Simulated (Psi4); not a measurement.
# U-r2SCAN/def2-TZVP (core potential, sweep point 3) run of SnH2F (SMILES [F][SnH2])

Aim: the vertical doublet–quartet gap of SnH2F at U-r2SCAN/def2-TZVP (core potential, sweep point 3), from 2 runs. The job is set up through a Python script.

The calculation is run with Psi4 1.11.

## Step 1: Starting point

The species is SnH2F (4 atoms), meant as a doublet with charge 0. SMILES: `[F][SnH2]`. Geometry: relaxed at PBE0-D4/def2-TZVP.

Bond lengths: F1–Sn2 1.932 Å, Sn2–H3 1.726 Å, Sn2–H4 1.726 Å. Angles: F1–Sn2–H3 103.3°, F1–Sn2–H4 103.3°, H3–Sn2–H4 113.3°.

## Step 2: A single-point energy at U-r2SCAN/def2-TZVP (core potential, sweep point 3)

The input, run.py:

```python
import psi4

psi4.set_memory(1600000000)
psi4.set_num_threads(1)
psi4.core.set_output_file('psi4.out', False)

molecule = psi4.geometry("""
0 2
F     -1.552600    -0.190000     0.640700
Sn     0.028300    -0.242200    -0.468300
H      1.184100    -1.054400     0.524100
H      0.395700     1.426200    -0.716700
symmetry c1
""")

psi4.set_options({
    'basis': 'def2-TZVP',
    'reference': 'uks',
    'puream': True,
    'scf_type': 'pk',
    'dft_radial_points': 99,
    'dft_spherical_points': 590,
    'maxiter': 150,
})

result = psi4.energy('r2scan')
print(f'r2scan energy: {result:.10f} Eh')
for k, v in sorted(psi4.core.scalar_variables().items()):
    print(f'{k:45s} {v:18.10f}')
```

Command:

```
$ python run.py
```

psi4.out:

```text
[...]
    !!!  WARNING: ECP capability is in beta. Please check occupations closely.  !!!
[...]
  Running in c1 symmetry.
[...]
  Nuclear repulsion =   71.224961374238049
[...]
  Multiplicity = 2
[...]
  Nalpha       = 17
  Nbeta        = 16
[...]
    Number of basis functions: 93
[...]
 WARNING: Atomic UHF is not converging! Try casting from a smaller basis or call Rob at CCMST.
   -------------------------
[...]
   @UKS iter   1:  -315.21072697740840   -1.14820e+00   7.85915e-03 ADIIS/DIIS
[...]
   @UKS iter   9:  -315.41239869800029   -3.90769e-08   7.17224e-07 DIIS
[...]
   @S^2 Observed:                7.533034200E-01
[...]
    Orbital Energies [Eh]
    ---------------------
    Alpha Occupied:
       1A    -24.433076     2A     -5.061682     3A     -3.403089
       4A     -3.401014     5A     -3.397644     6A     -1.093113
       7A     -0.990818     8A     -0.990358     9A     -0.987382
      10A     -0.985966    11A     -0.972966    12A     -0.493384
      13A     -0.363632    14A     -0.354461    15A     -0.341863
      16A     -0.309069    17A     -0.220167
    Alpha Virtual:
      18A     -0.049977    19A     -0.005532    20A      0.015342
      21A      0.104506    22A      0.112997    23A      0.124523
      24A      0.158941    25A      0.176719    26A      0.178009
[...]
  @UKS Final Energy:  -315.41239869800029
   => Energetics <=
    Nuclear Repulsion Energy =             71.2249613742380490
    One-Electron Energy =                -659.3831206837716081
    Two-Electron Energy =                 302.0637064779956518
    DFT Exchange-Correlation Energy =     -29.3179458664624129
    Empirical Dispersion Energy =           0.0000000000000000
    VV10 Nonlocal Energy =                  0.0000000000000000
    Total Energy =                       -315.4123986980002883
[...]
 Multipole Moments:
 ------------------------------------------------------------------------------------
     Multipole            Electronic (a.u.)      Nuclear  (a.u.)        Total (a.u.)
 ------------------------------------------------------------------------------------
 L = 1.  Multiply by 2.5417464519 to convert [e a0] to [Debye]
 Dipole X            :         12.1787701          -11.3966557            0.7821144
 Dipole Y            :         -1.7641558            1.6850364           -0.0791194
 Dipole Z            :        -11.2668095           10.6115281           -0.6552815
 Magnitude           :                                                    1.0234044
[...]
```

Standard output:

```text
r2scan energy: -315.4123986980 Eh
CURRENT ENERGY                                   -315.4123986980
CURRENT REFERENCE ENERGY                         -315.4123986980
DD SOLVATION ENERGY                                 0.0000000000
DFT FUNCTIONAL TOTAL ENERGY                      -315.4123986980
DFT TOTAL ENERGY                                 -315.4123986980
DFT VV10 ENERGY                                     0.0000000000
DFT XC ENERGY                                     -29.3179458665
GRID ELECTRONS ALPHA                               17.0000001651
GRID ELECTRONS BETA                                16.0000001790
GRID ELECTRONS TOTAL                               33.0000003441
NUCLEAR REPULSION ENERGY                           71.2249613742
ONE-ELECTRON ENERGY                              -659.3831206838
PCM POLARIZATION ENERGY                             0.0000000000
PE ENERGY                                           0.0000000000
SCF ITERATION ENERGY                             -315.4123986980
SCF ITERATIONS                                      9.0000000000
SCF TOTAL ENERGY                                 -315.4123986980
TWO-ELECTRON ENERGY                               302.0637064780
XC GRID RADIAL POINTS                              99.0000000000
XC GRID SPHERICAL POINTS                          590.0000000000
XC GRID TOTAL POINTS                           224521.0000000000
```

Run time: 30 s. Hardware: 1 thread of Intel Xeon 6975P-C (Granite Rapids), shared host; peak memory 0.78 GiB.

## Step 3: The quartet

The input, fh2sn.py:

```python
import psi4

psi4.set_memory('1600 MB')
psi4.set_num_threads(1)
psi4.set_output_file('fh2sn.out', False)

molecule = psi4.geometry("""
0 4
F     -1.552600    -0.190000     0.640700
Sn     0.028300    -0.242200    -0.468300
H      1.184100    -1.054400     0.524100
H      0.395700     1.426200    -0.716700
units angstrom
symmetry c1
""")

psi4.set_options({
    'basis': 'def2-TZVP',
    'reference': 'uks',
    'puream': True,
    'scf_type': 'pk',
    'dft_radial_points': 99,
    'dft_spherical_points': 590,
    'maxiter': 150,
})

energy_value, wavefunction = psi4.energy("r2scan", return_wfn=True)
print('E =', round(energy_value, 9))
for k, v in sorted(psi4.core.scalar_variables().items()):
    print(f'{k:45s} {v:18.10f}')
```

Command:

```
$ python fh2sn.py
```

fh2sn.out:

```text
[...]
    !!!  WARNING: ECP capability is in beta. Please check occupations closely.  !!!
[...]
  Running in c1 symmetry.
[...]
  Nuclear repulsion =   71.224961374238049
[...]
  Multiplicity = 4
[...]
  Nalpha       = 18
  Nbeta        = 15
[...]
    Number of basis functions: 93
[...]
 WARNING: Atomic UHF is not converging! Try casting from a smaller basis or call Rob at CCMST.
   -------------------------
[...]
   @UKS iter   1:  -314.94849761978554   -8.85973e-01   8.23127e-03 DIIS/ADIIS
[...]
   @UKS iter  13:  -315.18678906819002   -4.60711e-08   5.53652e-07 DIIS
[...]
   @S^2 Observed:                3.763162522E+00
[...]
    Orbital Energies [Eh]
    ---------------------
    Alpha Occupied:
       1A    -24.477710     2A     -5.075482     3A     -3.417612
       4A     -3.416260     5A     -3.409177     6A     -1.132388
       7A     -1.012086     8A     -1.007813     9A     -1.001074
      10A     -0.999262    11A     -0.987703    12A     -0.540879
      13A     -0.422488    14A     -0.406486    15A     -0.379397
      16A     -0.374505    17A     -0.248309    18A     -0.092380
    Alpha Virtual:
      19A     -0.049364    20A     -0.020129    21A      0.071199
      22A      0.080626    23A      0.101691    24A      0.126656
      25A      0.133783    26A      0.146666    27A      0.169994
[...]
  @UKS Final Energy:  -315.18678906819002
   => Energetics <=
    Nuclear Repulsion Energy =             71.2249613742380490
    One-Electron Energy =                -658.4900591485234145
    Two-Electron Energy =                 301.3156154850028088
    DFT Exchange-Correlation Energy =     -29.2373067789074916
    Empirical Dispersion Energy =           0.0000000000000000
    VV10 Nonlocal Energy =                  0.0000000000000000
    Total Energy =                       -315.1867890681900235
[...]
 Multipole Moments:
 ------------------------------------------------------------------------------------
     Multipole            Electronic (a.u.)      Nuclear  (a.u.)        Total (a.u.)
 ------------------------------------------------------------------------------------
 L = 1.  Multiply by 2.5417464519 to convert [e a0] to [Debye]
 Dipole X            :         11.9671502          -11.3966557            0.5704944
 Dipole Y            :         -1.5343835            1.6850364            0.1506529
 Dipole Z            :        -10.6727801           10.6115281           -0.0612521
 Magnitude           :                                                    0.5932217
[...]
```

Standard output:

```text
E = -315.186789068
CURRENT ENERGY                                   -315.1867890682
CURRENT REFERENCE ENERGY                         -315.1867890682
DD SOLVATION ENERGY                                 0.0000000000
DFT FUNCTIONAL TOTAL ENERGY                      -315.1867890682
DFT TOTAL ENERGY                                 -315.1867890682
DFT VV10 ENERGY                                     0.0000000000
DFT XC ENERGY                                     -29.2373067789
GRID ELECTRONS ALPHA                               18.0000001640
GRID ELECTRONS BETA                                15.0000000550
GRID ELECTRONS TOTAL                               33.0000002190
NUCLEAR REPULSION ENERGY                           71.2249613742
ONE-ELECTRON ENERGY                              -658.4900591485
PCM POLARIZATION ENERGY                             0.0000000000
PE ENERGY                                           0.0000000000
SCF ITERATION ENERGY                             -315.1867890682
SCF ITERATIONS                                     13.0000000000
SCF TOTAL ENERGY                                 -315.1867890682
TWO-ELECTRON ENERGY                               301.3156154850
XC GRID RADIAL POINTS                              99.0000000000
XC GRID SPHERICAL POINTS                          590.0000000000
XC GRID TOTAL POINTS                           224521.0000000000
```

Wall time 38 s (1 thread of Intel Xeon 6975P-C (Granite Rapids), shared host); peak memory 0.78 GiB.

## Step 4: Summary of results

Level: U-r2SCAN/def2-TZVP (core potential, sweep point 3).

| quantity | value |
| --- | --- |
| doublet: total energy | -315.41240 Eh |
| doublet: dipole moment | 2.60 D |
| doublet: HOMO energy (highest over α and β) | -5.99 eV |
| doublet: LUMO energy (lowest over α and β) | -4.13 eV |
| doublet: ⟨S²⟩ | 0.753 |
| quartet: total energy | -315.18679 Eh |
| quartet: dipole moment | 1.51 D |
| quartet: HOMO energy (highest over α and β) | -2.51 eV |
| quartet: ⟨S²⟩ | 3.763 |
| vertical energy of the quartet above the doublet | 6.139 eV |

In words: At this shape the quartet lies 6.14 eV (142 kcal/mol) above the doublet.
